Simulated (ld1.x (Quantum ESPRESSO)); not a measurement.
# A TM potential for C, from input to tests

Task: generate the file, and judge it by its errors in other configurations, its logarithmic derivatives, its ghosts and its cutoff.

Program: ld1.x (Quantum ESPRESSO) 7.5. Reference atom: LDA (PW92), scalar-relativistic, spherical and spin-unpolarised. All values are calculated.

**1. The design**

The settings as typed:

- element: carbon (C, Z = 6)
- type: norm-conserving Troullier–Martins (Kleinman–Bylander form)
- frozen core: [He]
- valence charge: 4
- reference configuration: 2s2 2p2
- partial waves: 2s (bound): rc 0.80 bohr; 2p (bound): rc 2.05 bohr; 3d channel at -0.15 Ry: rc 2.10 bohr
- local potential: all-electron potential smoothed inside 1.65 bohr (lloc = -2)
- core correction: not asked for

The nodes and maxima of the atom's own shells, from an earlier all-electron run, set the scale for the radii.

All-electron outer shells of the reference configuration (LDA (PW92), scalar-relativistic, ld1.x):

```csv
shell,level (eV),outermost node (bohr),outermost maximum (bohr)
1s,-270.81,–,0.18
2s,-13.64,0.38,1.22
2p,-5.42,–,1.19
```

**2. Generation**

C.in reads:

```
 &input
   title='C', zed=6., rel=1, dft='PW', iswitch=3,
   config='[He] 2s2 2p2 3d-2',
   nld=3, rlderiv=2.30, eminld=-3.0, emaxld=5.0, deld=0.02
 /
 &inputp
   pseudotype=2, tm=.true., lloc=-2, rcloc=1.65,
   nlcc=.false.,
   file_pseudopw='C.UPF', file_wfcaegen='ae.wfc', file_wfcncgen='nc.wfc', file_beta='beta', file_chi='chi'
 /
3
2S  1  0   2.00   0.00  0.80  0.80  0.0
2P  2  1   2.00   0.00  2.05  2.05  0.0
3D  3  2  -2.00  -0.15  2.10  2.10  0.0
 &test
   configts(1)='2s2 2p2'
 /
```

Started as:

```bash
$ ld1.x < C.in > C.out
```

Output in C.out (without the banner and most projector matrices):

```text
     Program LD1 v.7.5
     --------------------------- All-electron run ----------------------------

     C
     scalar relativistic calculation

     atomic number is  6.00
     dft =PW   lsd =0 sic =0 latt =0  beta=0.20 tr2=1.0E-14
     Exchange-correlation= PW
                           (   1   4   0   0   0   0   0)
     mesh =1073 r(mesh) = 100.30751 a.u. xmin = -7.00 dx = 0.01250
     1 Ry =  13.60569312 eV, c = 137.03599908

     n l     nl                  e(Ry)          e(Ha)          e(eV)
     1 0     1S 1( 2.00)       -19.9039        -9.9519      -270.8063
     2 0     2S 1( 2.00)        -1.0025        -0.5012       -13.6393
     2 1     2P 1( 2.00)        -0.3981        -0.1990        -5.4159

     final scf error:  4.4E-15 reached in  19 iterations

     Etot =     -74.881076 Ry,     -37.440538 Ha,   -1018.808934 eV

     Ekin =      74.470655 Ry,      37.235328 Ha,    1013.224880 eV
     Encl =    -175.161028 Ry,     -87.580514 Ha,   -2383.187201 eV
     Eh   =      35.268433 Ry,      17.634216 Ha,     479.851471 eV
     Exc  =      -9.459135 Ry,      -4.729567 Ha,    -128.698085 eV

     normalization and overlap integrals

     s(1S/1S) =  1.000000  <r> =   0.2727  <r2> =    0.1008  r(max) =   0.1752
     s(2S/2S) =  1.000000  <r> =   1.5827  <r2> =    3.0389  r(max) =   1.2162
     s(2P/2P) =  1.000000  <r> =   1.7940  <r2> =    4.2258  r(max) =   1.1862

     ------------------------ End of All-electron run ------------------------

     --------------------- Generating NC pseudopotential ---------------------

      Generating local potential from pseudized AE potential:
      Matching radius rcloc =   1.6500
      Enforcing V''(0)=0 (lloc=-2)

      Local pseudo, rcloc= 1.662 Estimated cut-off energy=    11.14 Ry

      Wfc   2S  rcut= 0.805  Using Troullier-Martins method

      Wfc   2P  rcut= 2.030  Using Troullier-Martins method

      Wfc   3D  rcut= 2.082  Using Troullier-Martins method

     ------------------- End of pseudopotential generation -------------------

     [... the all-electron block is printed once more ...]


     Computing logarithmic derivative in   2.28647
     Computing logarithmic derivative in   2.28647
     Computing the partial wave expansion
     R is outside the sphere for l=    0 j= 0.00
     R is outside the sphere for l=    1 j= 0.00
     R is outside the sphere for l=    2 j= 0.00

     ---------------------- Testing the pseudopotential ----------------------

     C
     scalar relativistic calculation

     atomic number is  6.00   valence charge is  4.00
     dft =PW   lsd =0 sic =0 latt =0  beta=0.20 tr2=1.0E-14
     mesh =1073 r(mesh) = 100.30751 xmin = -7.00 dx = 0.01250

     n l     nl             e AE (Ry)        e PS (Ry)    De AE-PS (Ry)
     1 0     2S   1( 2.00)       -1.00247       -1.00246       -0.00001
     2 1     2P   1( 2.00)       -0.39806       -0.39806        0.00000

     eps = 2.5E-16  iter =  4

     Etot =     -74.881076 Ry,     -37.440538 Ha,   -1018.808934 eV
     Etotps =   -10.647764 Ry,      -5.323882 Ha,    -144.870208 eV

     Ekin =       6.062880 Ry,       3.031440 Ha,      82.489679 eV
     Encl =     -20.746290 Ry,     -10.373145 Ha,    -282.267660 eV
     Ehrt =       8.684484 Ry,       4.342242 Ha,     118.158421 eV
     Ecxc =      -2.733755 Ry,      -1.366877 Ha,     -37.194631 eV
     Epseu=      -1.915082 Ry,      -0.957541 Ha,     -26.056016 eV

     ---------------------- End of pseudopotential test ----------------------
```

It took 0.98 s on 1 thread of Neoverse-V1, shared host. (Generation and the later configuration tests together.)

Partial waves on a coarse radial grid (AE all-electron, PS pseudo):

| r (bohr) | 2s AE | 2s PS | 2p AE | 2p PS |
| --- | --- | --- | --- | --- |
| 0.105 | -0.3376 | 0.0841 | 0.0518 | 0.0199 |
| 0.210 | -0.3032 | 0.1608 | 0.1572 | 0.0774 |
| 0.315 | -0.1280 | 0.2265 | 0.2737 | 0.1655 |
| 0.420 | 0.0833 | 0.2882 | 0.3826 | 0.2738 |
| 0.525 | 0.2835 | 0.3639 | 0.4760 | 0.3899 |
| 0.630 | 0.4533 | 0.4681 | 0.5520 | 0.5009 |
| 0.735 | 0.5873 | 0.5876 | 0.6108 | 0.5964 |
| 0.840 | 0.6862 | 0.6862 | 0.6536 | 0.6691 |
| 0.945 | 0.7535 | 0.7535 | 0.6825 | 0.7167 |
| 1.050 | 0.7941 | 0.7941 | 0.6994 | 0.7406 |
| 1.155 | 0.8128 | 0.8128 | 0.7064 | 0.7452 |
| 1.260 | 0.8141 | 0.8141 | 0.7053 | 0.7361 |
| 1.365 | 0.8021 | 0.8021 | 0.6977 | 0.7187 |
| 1.470 | 0.7801 | 0.7801 | 0.6851 | 0.6972 |
| 1.575 | 0.7510 | 0.7510 | 0.6687 | 0.6744 |
| 1.680 | 0.7170 | 0.7170 | 0.6495 | 0.6514 |
| 1.785 | 0.6798 | 0.6798 | 0.6281 | 0.6285 |
| 1.890 | 0.6409 | 0.6409 | 0.6053 | 0.6053 |
| 1.995 | 0.6013 | 0.6013 | 0.5816 | 0.5816 |
| 2.100 | 0.5619 | 0.5619 | 0.5574 | 0.5574 |
| 2.205 | 0.5232 | 0.5232 | 0.5330 | 0.5330 |
| 2.310 | 0.4858 | 0.4858 | 0.5087 | 0.5087 |
| 2.415 | 0.4498 | 0.4498 | 0.4847 | 0.4847 |
| 2.520 | 0.4155 | 0.4155 | 0.4611 | 0.4611 |
| 2.625 | 0.3830 | 0.3830 | 0.4381 | 0.4381 |
| 2.730 | 0.3525 | 0.3525 | 0.4158 | 0.4158 |

[end of part 1 of 2]
